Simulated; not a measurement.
Hf2Pd2Se2Br2O3:

```
Hf Pd Se Br O
1.0
     7.58666   -1.70971   -1.17576
     7.58666    1.70971   -1.17576
    -2.02446    0.00000   13.05155
Hf Pd Se Br O
2 2 2 2 3
Cartesian
  14.2165 0.0000 -1.4206
  8.6262 0.0000 2.2691
  1.6873 0.0000 6.2302
  3.3945 0.0000 8.9390
  12.2827 0.0000 8.8683
  10.7952 0.0000 5.8168
  8.8069 0.0000 -0.7891
  3.1532 0.0000 3.1608
  8.2058 0.0000 4.0943
  5.7021 0.0000 0.0464
  0.0207 0.0000 2.8206
```

The cell was built by a generator and needn't be a form met in nature.

- Program: an electronic-structure code
- Task: relaxation of cell and atoms
- Functional: r2SCAN
- Potentials or basis: built-in PAW
- Cutoff: 500 eV (not typed: the program's choice for these potentials)
- k mesh: 6 × 6 × 2
- Occupations: fermi-dirac, width 0.05 eV
- Spin: no spin polarisation

At the start: volume 30.04 Å³/atom.

Question: Where does the relaxation end?

Answer: It ends after 21 steps and the volume is 25.13 Å³/atom (-16.3 %); space group Cm (No. 8, to 0.05 Å).

The path:
```
step  energy change (eV)  largest force (eV/Å)  volume (Å³)
   1              0.0000                0.5235       330.44
   2             -0.0193                0.3939       324.25
   3             -0.0397                0.0764       324.72
   4             -0.0416                0.0224       323.66
   5             -0.0450                0.0207       320.73
   6             -0.0486                0.0605       317.55
   7             -0.0609                0.1777       302.89
   8             -0.0685                0.1757       295.13
   9             -0.0886                0.1102       280.81
  10             -0.1055                0.1953       275.82
  11             -0.1129                0.2617       276.81
  12             -0.1165                0.1412       276.06
  13             -0.1190                0.0330       275.04
  14             -0.1192                0.0345       275.15
  15             -0.1193                0.0183       275.22
  16             -0.1194                0.0188       275.40
  17             -0.1194                0.0231       275.62
  18             -0.1193                0.0203       275.94
  19             -0.1192                0.0115       276.20
  20             -0.1192                0.0062       276.48
  21             -0.1086                0.0082       276.48
```

Final structure:
```
CELL_PARAMETERS angstrom
6.19105 -1.70330 -1.16533
6.19105 1.70330 -1.16533
-1.57910 0.00000 13.40653
ATOMIC_POSITIONS crystal
Hf 0.93415 0.93415 0.05444
Hf 0.60520 0.60520 0.28153
Pd 0.16879 0.16879 0.50544
Pd 0.32314 0.32314 0.74310
Se 0.93213 0.93213 0.85115
Se 0.79632 0.79632 0.59231
Br 0.61271 0.61271 0.06022
Br 0.27959 0.27959 0.30724
O 0.58054 0.58054 0.41034
O 0.35951 0.35951 0.05751
O 0.01961 0.01961 0.21531
```

Caveat: the volume moved by over 15 %; the plane-wave basis is chosen anew once the cell has moved, so the energies of steps on either side of that aren't comparable; the PAW data sets come from PBE, with cores solved anew for the run's functional, which leaves a small shift of forces and pressure.

Cost: a run of the r2SCAN cell relaxation behind this (11 atoms in its input) needed 7.2 min (wall time) on 8 threads of AMD EPYC 7B13 (Zen 3), with a peak memory of 2.8 GiB. Launch command: `dft run input.yaml --threads 8 --pin off --max-ram 20480MiB --backend cpu --events-out ev --progress --plain --runs-dir out`. The host was shared with other jobs. The program was a development build.
